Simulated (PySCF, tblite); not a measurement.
# GeH2O: diradical character, part 3 of 4

tblite 0.8.0 and PySCF 2.14.0. Atoms count from 0. The steps go on from the part before.

### 12 Diradical character: CASSCF and SC-NEVPT2/def2-TZVP (6,6), other SCF options, geometry of multiplicity 3

Job settings and geometry (Å):

```
{"job": {"kind": "cas", "basis": "def2-TZVP", "active": "natural", "max": 6, "thr": 0.006, "orbitals": "high", "scf": {"max_cycle": 87}, "max_cycle": 30}, "charge": 0, "high_spin_multiplicity": 3}
Ge     1.255851     1.082800    -0.478296
O     -1.817047     0.276709     0.697330
H      3.414193    -0.792376     0.282155
H     -2.814508    -0.549096    -0.587563
```

With the program's defaults for keys left out, this is: CASSCF and SC-NEVPT2/def2-TZVP spin states, gas phase.

The log of the run:

```text
start orbitals: natural orbitals of the high-spin HF determinant (not converged)
active space: 6 electrons in 6 orbitals, 18 closed; orbitals optimised for multiplicities 3
macro   0  E = -2151.0193738262  dE =  0.000e+00  |g| = 6.695e-02
macro   1  E = -2151.0204025563  dE = -1.029e-03  |g| = 2.189e-02
macro   2  E = -2151.0205608580  dE = -1.583e-04  |g| = 6.444e-03
macro   3  E = -2151.0205805224  dE = -1.966e-05  |g| = 5.148e-03
macro   4  E = -2151.0206306407  dE = -5.012e-05  |g| = 7.077e-03
macro   5  E = -2151.0206740689  dE = -4.343e-05  |g| = 1.020e-02
macro   6  E = -2151.0207493151  dE = -7.525e-05  |g| = 8.107e-03
macro   7  E = -2151.0208163720  dE = -6.706e-05  |g| = 8.333e-03
macro   8  E = -2151.0208606720  dE = -4.430e-05  |g| = 4.243e-03
macro   9  E = -2151.0208786961  dE = -1.802e-05  |g| = 3.573e-03
macro  10  E = -2151.0208863721  dE = -7.676e-06  |g| = 3.024e-03
macro  11  E = -2151.0208919653  dE = -5.593e-06  |g| = 1.982e-03
macro  12  E = -2151.0208978020  dE = -5.837e-06  |g| = 2.355e-03
macro  13  E = -2151.0209052323  dE = -7.430e-06  |g| = 2.970e-03
macro  14  E = -2151.0209156231  dE = -1.039e-05  |g| = 3.113e-03
macro  15  E = -2151.0209216202  dE = -5.997e-06  |g| = 1.952e-03
macro  16  E = -2151.0209294968  dE = -7.877e-06  |g| = 2.690e-03
macro  17  E = -2151.0209321926  dE = -2.696e-06  |g| = 2.550e-03
macro  18  E = -2151.0209389339  dE = -6.741e-06  |g| = 2.923e-03
macro  19  E = -2151.0209449844  dE = -6.051e-06  |g| = 3.837e-03
macro  20  E = -2151.0209536232  dE = -8.639e-06  |g| = 2.809e-03
macro  21  E = -2151.0209672314  dE = -1.361e-05  |g| = 3.136e-03
macro  22  E = -2151.0209911285  dE = -2.390e-05  |g| = 5.178e-03
macro  23  E = -2151.0210369972  dE = -4.587e-05  |g| = 8.778e-03
macro  24  E = -2151.0206602410  step rejected
macro  25  E = -2151.0210696243  dE = -3.263e-05  |g| = 1.304e-02
macro  26  E = -2151.0206974804  step rejected
macro  27  E = -2151.0211083104  dE = -3.869e-05  |g| = 1.751e-02
macro  28  E = -2151.0210896450  step rejected
macro  29  E = -2151.0211691575  dE = -6.085e-05  |g| = 1.988e-02
macro  30  E = -2151.0212037396  dE = -3.458e-05  |g| = 3.490e-02
CASSCF not converged, mean energy = -2151.0212037396
2S+1 = 3  root 0  E(CAS) = -2151.02120374  E(NEVPT2) = -2151.37795897  occupations 1.974 1.194 1.001 0.999 0.806 0.026
2S+1 = 3  root 1  E(CAS) = -2151.01755375  E(NEVPT2) = -2151.37158742  occupations 1.974 1.051 1.005 0.996 0.948 0.026
2S+1 = 1  root 0  E(CAS) = -2151.01932059  E(NEVPT2) = -2151.37628152  occupations 1.973 1.208 1.035 0.966 0.793 0.026
2S+1 = 1  root 1  E(CAS) = -2150.99010868  E(NEVPT2) = -2151.34211813  occupations 1.963 1.219 1.016 0.983 0.782 0.037
2S+1 = 1  root 2  E(CAS) = -2150.97355377  E(NEVPT2) = -2151.34452841  occupations 1.986 1.477 1.016 0.973 0.536 0.012
```

Wall time 8.5 s (1 thread of Arm Neoverse N1, shared host); peak memory 0.36 GiB.

What is wrong: the input is at fault (coordinates in bohr read as angstrom), so numbers printed on the way are no properties; the log names what stopped the run.

### 13 Diradical character: CASSCF and SC-NEVPT2/def2-TZVP (2,2), geometry of multiplicity 1

Job settings and geometry (Å):

```
{"job": {"kind": "cas", "basis": "def2-TZVP", "active": "magnetic"}, "charge": 0, "high_spin_multiplicity": 3}
Ge     0.654197     0.588525    -0.446768
O     -0.754540    -0.309986     0.197409
H      1.701628    -0.328084     0.340707
H     -1.580917     0.059090    -0.137056
```

Method: CASSCF and SC-NEVPT2/def2-TZVP spin states, gas phase.

The log of the run:

```text
start orbitals: natural orbitals of the high-spin HF determinant (converged)
active space: 2 electrons in 2 orbitals, 20 closed; orbitals optimised for multiplicities 3 1
macro   0  E = -2151.3919235271  dE =  0.000e+00  |g| = 1.247e-01
macro   1  E = -2151.3940657937  dE = -2.142e-03  |g| = 3.564e-02
macro   2  E = -2151.3944134513  dE = -3.477e-04  |g| = 2.297e-02
macro   3  E = -2151.3944719487  dE = -5.850e-05  |g| = 1.396e-02
macro   4  E = -2151.3944874907  dE = -1.554e-05  |g| = 3.721e-03
macro   5  E = -2151.3944892134  dE = -1.723e-06  |g| = 1.063e-03
macro   6  E = -2151.3944894374  dE = -2.240e-07  |g| = 4.546e-04
macro   7  E = -2151.3944894701  dE = -3.277e-08  |g| = 2.916e-04
CASSCF converged, mean energy = -2151.3944894701
2S+1 = 3  root 0  E(CAS) = -2151.35917981  E(NEVPT2) = -2151.81440488  occupations 1.000 1.000
2S+1 = 1  root 0  E(CAS) = -2151.42979913  E(NEVPT2) = -2151.89389684  occupations 1.937 0.063
2S+1 = 1  root 1  E(CAS) = -2151.24742836  E(NEVPT2) = -2151.76346028  occupations 1.000 1.000
2S+1 = 1  root 2  E(CAS) = -2151.11033111  E(NEVPT2) = -2151.61933292  occupations 1.937 0.063
D(spin-spin) = -0.2017 cm-1, E/D = 0.173
D(spin-orbit) = -1.0657 cm-1, D(total) = -0.9139 cm-1, E/D = 0.092
```

Run time: 4.5 s. Hardware: 1 thread of Arm Neoverse N1, shared host; peak memory 0.36 GiB.

In short:

```csv
quantity,value
low less high spin (NEVPT2),-49.9 kcal/mol
diradical index y0,0.06
zero-field D,-0.914 cm⁻¹
```

### 14 Diradical character: CASSCF and SC-NEVPT2/def2-TZVP (2,2), geometry of multiplicity 1

Job settings and geometry (Å):

```
{"job": {"kind": "cas", "basis": "def2-TZVP", "active": "natural", "max": 6, "thr": 0.006, "orbitals": "high"}, "charge": 0, "high_spin_multiplicity": 3}
Ge     0.654197     0.588525    -0.446768
O     -0.754540    -0.309986     0.197409
H      1.701628    -0.328084     0.340707
H     -1.580917     0.059090    -0.137056
```

With the program's defaults for keys left out, this is: CASSCF and SC-NEVPT2/def2-TZVP spin states, gas phase.

The log of the run:

```text
start orbitals: natural orbitals of the high-spin HF determinant (converged)
active space: 2 electrons in 2 orbitals, 20 closed; orbitals optimised for multiplicities 3
macro   0  E = -2151.3611998031  dE =  0.000e+00  |g| = 2.269e-02
macro   1  E = -2151.3614111069  dE = -2.113e-04  |g| = 1.160e-02
macro   2  E = -2151.3615185597  dE = -1.075e-04  |g| = 7.601e-03
macro   3  E = -2151.3615301410  dE = -1.158e-05  |g| = 4.727e-03
macro   4  E = -2151.3615337617  dE = -3.621e-06  |g| = 2.039e-03
macro   5  E = -2151.3615342114  dE = -4.497e-07  |g| = 4.972e-04
macro   6  E = -2151.3615342961  dE = -8.468e-08  |g| = 2.611e-04
CASSCF converged, mean energy = -2151.3615342961
2S+1 = 3  root 0  E(CAS) = -2151.36153430  E(NEVPT2) = -2151.81624682  occupations 1.000 1.000
2S+1 = 1  root 0  E(CAS) = -2151.42200692  E(NEVPT2) = -2151.89150336  occupations 1.942 0.058
2S+1 = 1  root 1  E(CAS) = -2151.26061226  E(NEVPT2) = -2151.76676306  occupations 1.000 1.000
2S+1 = 1  root 2  E(CAS) = -2151.12164274  E(NEVPT2) = -2151.62358329  occupations 1.942 0.058
D(spin-spin) = -0.1891 cm-1, E/D = 0.221
D(spin-orbit) = -1.7239 cm-1, D(total) = -1.5688 cm-1, E/D = 0.047
```

Run time: 3.1 s. Hardware: 1 thread of Arm Neoverse N1, shared host; peak memory 0.36 GiB.

J and the spin gap of this run are not to be taken as properties: the orbitals were optimised for multiplicity 3 alone, so the other state lies too high.

### 15 Diradical character: HF/def2-TZVP, geometry of multiplicity 1

Job settings and geometry (Å):

```
{"job": {"kind": "bs", "xc": "HF", "basis": "def2-TZVP", "rks": true, "grid": 1}, "charge": 0, "high_spin_multiplicity": 3}
Ge     0.654197     0.588525    -0.446768
O     -0.754540    -0.309986     0.197409
H      1.701628    -0.328084     0.340707
H     -1.580917     0.059090    -0.137056
```

With the program's defaults for keys left out, this is: HF/def2-TZVP high-spin, broken-symmetry and restricted single points, gas phase.

The log of the run:

```text
high-spin state, multiplicity 3
final grid: 34992 points
cycle   1  E = -2151.2776738294  dE = -7.045e-01  |g| = 4.328e-01  |ddm| = 1.265e+00
cycle   2  E = -2151.3256952860  dE = -4.802e-02  |g| = 3.355e-01  |ddm| = 4.355e-01
cycle   3  E = -2151.3608587001  dE = -3.516e-02  |g| = 4.269e-02  |ddm| = 1.556e-01
cycle   4  E = -2151.3638537362  dE = -2.995e-03  |g| = 1.790e-02  |ddm| = 8.731e-02
cycle   5  E = -2151.3645435974  dE = -6.899e-04  |g| = 9.648e-03  |ddm| = 4.195e-02
cycle   6  E = -2151.3647671040  dE = -2.235e-04  |g| = 5.725e-03  |ddm| = 2.218e-02
cycle   7  E = -2151.3648829405  dE = -1.158e-04  |g| = 3.385e-03  |ddm| = 1.776e-02
cycle   8  E = -2151.3649404839  dE = -5.754e-05  |g| = 1.598e-03  |ddm| = 1.624e-02
cycle   9  E = -2151.3649535843  dE = -1.310e-05  |g| = 5.541e-04  |ddm| = 9.445e-03
cycle  10  E = -2151.3649548384  dE = -1.254e-06  |g| = 1.936e-04  |ddm| = 3.174e-03
cycle  11  E = -2151.3649549485  dE = -1.100e-07  |g| = 8.865e-05  |ddm| = 7.545e-04
cycle  12  E = -2151.3649549721  dE = -2.362e-08  |g| = 4.227e-05  |ddm| = 2.546e-04
cycle  13  E = -2151.3649549770  dE = -4.941e-09  |g| = 2.452e-05  |ddm| = 1.077e-04
converged SCF energy = -2151.3649549770

broken-symmetry state, M_S = 0, start: spins of the second site flipped
final grid: 17544 points
cycle   1  E = -2151.3898062429  dE = -4.771e-02  |g| = 6.794e-02  |ddm| = 3.136e-01
cycle   2  E = -2151.4050485326  dE = -1.524e-02  |g| = 4.239e-02  |ddm| = 1.664e-01
cycle   3  E = -2151.4154325739  dE = -1.038e-02  |g| = 2.323e-02  |ddm| = 2.037e-01
cycle   4  E = -2151.4192913790  dE = -3.859e-03  |g| = 1.129e-02  |ddm| = 1.548e-01
cycle   5  E = -2151.4204798842  dE = -1.189e-03  |g| = 6.968e-03  |ddm| = 1.025e-01
cycle   6  E = -2151.4207796343  dE = -2.998e-04  |g| = 4.598e-03  |ddm| = 4.286e-02
cycle   7  E = -2151.4210189546  dE = -2.393e-04  |g| = 2.985e-03  |ddm| = 5.092e-02
cycle   8  E = -2151.4212001970  dE = -1.812e-04  |g| = 1.486e-03  |ddm| = 6.859e-02
cycle   9  E = -2151.4212488989  dE = -4.870e-05  |g| = 8.825e-04  |ddm| = 3.462e-02
cycle  10  E = -2151.4212740792  dE = -2.518e-05  |g| = 5.770e-04  |ddm| = 2.787e-02
cycle  11  E = -2151.4212881906  dE = -1.411e-05  |g| = 3.783e-04  |ddm| = 2.323e-02
cycle  12  E = -2151.4212992365  dE = -1.105e-05  |g| = 2.263e-04  |ddm| = 2.802e-02
cycle  13  E = -2151.4213050347  dE = -5.798e-06  |g| = 1.522e-04  |ddm| = 2.468e-02
cycle  14  E = -2151.4213072169  dE = -2.182e-06  |g| = 1.167e-04  |ddm| = 1.499e-02
cycle  15  E = -2151.4213090100  dE = -1.793e-06  |g| = 5.918e-05  |ddm| = 2.303e-02
cycle  16  E = -2151.4213092760  dE = -2.660e-07  |g| = 1.749e-05  |ddm| = 1.070e-02
cycle  17  E = -2151.4213092880  dE = -1.200e-08  |g| = 1.242e-05  |ddm| = 2.286e-03
cycle  18  E = -2151.4213092877  dE =  3.470e-10  |g| = 5.189e-06  |ddm| = 1.430e-03
converged SCF energy = -2151.4213092877

<S^2> high spin = 2.0123, broken symmetry = 0.0000
E(HS) - E(BS) = 12368.34 cm-1
J_noodleman = -12368.34 cm-1
J_unprojected = -6184.17 cm-1
J_yamaguchi = -6146.48 cm-1

restricted closed-shell singlet
final grid: 17544 points
cycle   1  E = -2151.4206102388  dE = -6.179e-03  |g| = 3.443e-02  |ddm| = 2.078e-01
cycle   2  E = -2151.4211526330  dE = -5.424e-04  |g| = 1.733e-02  |ddm| = 4.728e-02
cycle   3  E = -2151.4212550448  dE = -1.024e-04  |g| = 8.316e-03  |ddm| = 1.513e-02
cycle   4  E = -2151.4213048383  dE = -4.979e-05  |g| = 1.957e-03  |ddm| = 1.431e-02
cycle   5  E = -2151.4213089777  dE = -4.139e-06  |g| = 5.821e-04  |ddm| = 4.002e-03
cycle   6  E = -2151.4213092569  dE = -2.791e-07  |g| = 2.306e-04  |ddm| = 1.158e-03
cycle   7  E = -2151.4213092829  dE = -2.608e-08  |g| = 8.801e-05  |ddm| = 3.364e-04
cycle   8  E = -2151.4213092883  dE = -5.404e-09  |g| = 1.948e-05  |ddm| = 2.264e-04
converged SCF energy = -2151.4213092883
```

Run time: 2.1 s. Hardware: 1 thread of Arm Neoverse N1, shared host; peak memory 0.36 GiB.

The broken-symmetry state collapsed to a closed shell, so its J has no meaning.

From this job:

| quantity | value |
| --- | --- |
| closed shell less high spin | -35.4 kcal/mol |

### 16 Diradical character: M06-2X/def2-TZVP, geometry of multiplicity 1

Job settings and geometry (Å):

```
{"job": {"kind": "bs", "xc": "M06-2X", "basis": "def2-TZVP", "rks": true, "grid": 2}, "charge": 0, "high_spin_multiplicity": 3}
Ge     0.654197     0.588525    -0.446768
O     -0.754540    -0.309986     0.197409
H      1.701628    -0.328084     0.340707
H     -1.580917     0.059090    -0.137056
```

Level: M06-2X/def2-TZVP high-spin, broken-symmetry and restricted single points, gas phase.

The log of the run:

```text
high-spin state, multiplicity 3
final grid: 34992 points
cycle   1  E = -2153.3539479041  dE = -1.175e-02  |g| = 6.588e-02  |ddm| = 2.031e-01
cycle   2  E = -2153.3546374857  dE = -6.896e-04  |g| = 6.331e-02  |ddm| = 1.049e-01
cycle   3  E = -2153.3558152791  dE = -1.178e-03  |g| = 1.536e-02  |ddm| = 3.524e-02
cycle   4  E = -2153.3558933631  dE = -7.808e-05  |g| = 4.795e-03  |ddm| = 9.449e-03
cycle   5  E = -2153.3559023120  dE = -8.949e-06  |g| = 1.449e-03  |ddm| = 4.531e-03
cycle   6  E = -2153.3559040119  dE = -1.700e-06  |g| = 3.214e-04  |ddm| = 2.335e-03
cycle   7  E = -2153.3559042613  dE = -2.494e-07  |g| = 1.453e-04  |ddm| = 9.038e-04
cycle   8  E = -2153.3559043025  dE = -4.119e-08  |g| = 5.389e-05  |ddm| = 3.460e-04
cycle   9  E = -2153.3559043121  dE = -9.619e-09  |g| = 1.806e-05  |ddm| = 1.992e-04
converged SCF energy = -2153.3559043121

broken-symmetry state, M_S = 0, start: spins of the second site flipped
final grid: 34992 points
cycle   1  E = -2153.4022328200  dE = -5.975e-02  |g| = 6.242e-02  |ddm| = 4.855e-01
cycle   2  E = -2153.4165500553  dE = -1.432e-02  |g| = 3.418e-02  |ddm| = 2.149e-01
cycle   3  E = -2153.4225538180  dE = -6.004e-03  |g| = 2.950e-02  |ddm| = 1.575e-01
cycle   4  E = -2153.4251103337  dE = -2.557e-03  |g| = 1.837e-02  |ddm| = 9.321e-02
cycle   5  E = -2153.4273299273  dE = -2.220e-03  |g| = 1.063e-02  |ddm| = 1.242e-01
cycle   6  E = -2153.4282024700  dE = -8.725e-04  |g| = 6.375e-03  |ddm| = 8.110e-02
cycle   7  E = -2153.4286141187  dE = -4.116e-04  |g| = 3.827e-03  |ddm| = 6.976e-02
cycle   8  E = -2153.4287151479  dE = -1.010e-04  |g| = 2.086e-03  |ddm| = 3.410e-02
cycle   9  E = -2153.4287439739  dE = -2.883e-05  |g| = 8.144e-04  |ddm| = 2.324e-02
cycle  10  E = -2153.4287469155  dE = -2.942e-06  |g| = 1.599e-04  |ddm| = 8.982e-03
cycle  11  E = -2153.4287469546  dE = -3.909e-08  |g| = 6.059e-05  |ddm| = 1.319e-03
cycle  12  E = -2153.4287469587  dE = -4.108e-09  |g| = 1.612e-05  |ddm| = 3.027e-04
converged SCF energy = -2153.4287469587

<S^2> high spin = 2.0056, broken symmetry = 0.0000
E(HS) - E(BS) = 15987.11 cm-1
J_noodleman = -15987.11 cm-1
J_unprojected = -7993.56 cm-1
J_yamaguchi = -7971.28 cm-1

restricted closed-shell singlet
final grid: 34992 points
cycle   1  E = -2153.4284067836  dE = -6.279e-03  |g| = 3.874e-02  |ddm| = 2.715e-01
cycle   2  E = -2153.4285305930  dE = -1.238e-04  |g| = 3.481e-02  |ddm| = 4.408e-02
cycle   3  E = -2153.4287214155  dE = -1.908e-04  |g| = 1.083e-02  |ddm| = 1.957e-02
cycle   4  E = -2153.4287452430  dE = -2.383e-05  |g| = 1.775e-03  |ddm| = 7.108e-03
cycle   5  E = -2153.4287467509  dE = -1.508e-06  |g| = 7.470e-04  |ddm| = 2.510e-03
cycle   6  E = -2153.4287469446  dE = -1.938e-07  |g| = 2.295e-04  |ddm| = 1.034e-03
cycle   7  E = -2153.4287469580  dE = -1.340e-08  |g| = 3.916e-05  |ddm| = 2.472e-04
cycle   8  E = -2153.4287469589  dE = -8.531e-10  |g| = 9.087e-06  |ddm| = 8.377e-05
converged SCF energy = -2153.4287469589
```

Run time: 15 s. Hardware: 1 thread of Arm Neoverse N1, shared host; peak memory 0.36 GiB.

The broken-symmetry state collapsed to a closed shell, so its J has no meaning.

Key values:

| quantity | value |
| --- | --- |
| closed shell less high spin | -45.7 kcal/mol |

(Part 3 of 4 ends here.)
